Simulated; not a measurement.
# C2H5ClSi: geometry optimisation

Method: RKS PBE0-D4/def2-SVPD; program: unnamed code.

## 1. The system as given

SMILES `[SiH3]C=CCl`, 9 atoms, charge 0, spin multiplicity 1.

Atoms are counted from 1 here; the program's logs count them from 0.

Bond lengths: Si1–C2 1.885 Å, Si1–H5 1.502 Å, Si1–H6 1.502 Å, Si1–H7 1.502 Å, C2–C3 1.343 Å, C2–H8 1.103 Å, C3–Cl4 1.750 Å, C3–H9 1.100 Å. Angles: C2–Si1–H5 110.6°, C2–Si1–H6 108.2°, C2–Si1–H7 110.6°, H5–Si1–H6 109.2°, H5–Si1–H7 108.9°, H6–Si1–H7 109.2°, Si1–C2–C3 125.1°, Si1–C2–H8 119.7°, C3–C2–H8 115.2°, C2–C3–Cl4 122.9°, C2–C3–H9 125.1°, Cl4–C3–H9 112.0°.

As a file:

```mol
C2H5ClSi
  3D, bonds by distance, orders not assigned

  9  8  0  0  0  0  0  0  0  0999 V2000
   -0.9474    0.3322    0.8558 Si  0  0
    0.2266   -0.7192   -0.1787 C   0  0
    1.1407   -0.2374   -1.0370 C   0  0
    1.3721    1.4748   -1.3175 Cl  0  0
   -1.8284    1.1668   -0.0296 H   0  0
   -1.8023   -0.5891    1.6778 H   0  0
   -0.1765    1.2405    1.7710 H   0  0
    0.1895   -1.8191   -0.1005 H   0  0
    1.8256   -0.8494   -1.6414 H   0  0
  1  2  8  0
  1  5  8  0
  1  6  8  0
  1  7  8  0
  2  3  8  0
  2  8  8  0
  3  4  8  0
  3  9  8  0
M  END
```

## 2. Relaxation

File input.yaml:

```yaml
crystal:
  periodic: [false, false, false]
  atoms:
    - { symbol: Si, position_ang: [-0.947401, 0.332197, 0.855837] }
    - { symbol: C, position_ang: [0.22665, -0.719173, -0.178671] }
    - { symbol: C, position_ang: [1.140693, -0.237387, -1.036957] }
    - { symbol: Cl, position_ang: [1.372094, 1.474792, -1.317497] }
    - { symbol: H, position_ang: [-1.828442, 1.166776, -0.029649] }
    - { symbol: H, position_ang: [-1.802266, -0.58913, 1.677816] }
    - { symbol: H, position_ang: [-0.176452, 1.240456, 1.770994] }
    - { symbol: H, position_ang: [0.189501, -1.819087, -0.100456] }
    - { symbol: H, position_ang: [1.825623, -0.849445, -1.641426] }
basis:
  gaussian: { orbitals: def2-SVPD }
hamiltonian:
  xc: pbe0
  dispersion: d4
output:
  forces: true
relax:
  f_tol: 0.003
  max_steps: 120
```

The run is started by

```bash
$ dft run input.yaml --threads 1 --pin off --max-ram 2560MiB --backend cpu --events-out ev --progress --plain --runs-dir out
```

Q: Estimate wall time and peak memory on 1 thread of Intel Xeon Platinum 8488C (Sapphire Rapids), shared host.

About 31 s, with a peak of 0.33 GiB.
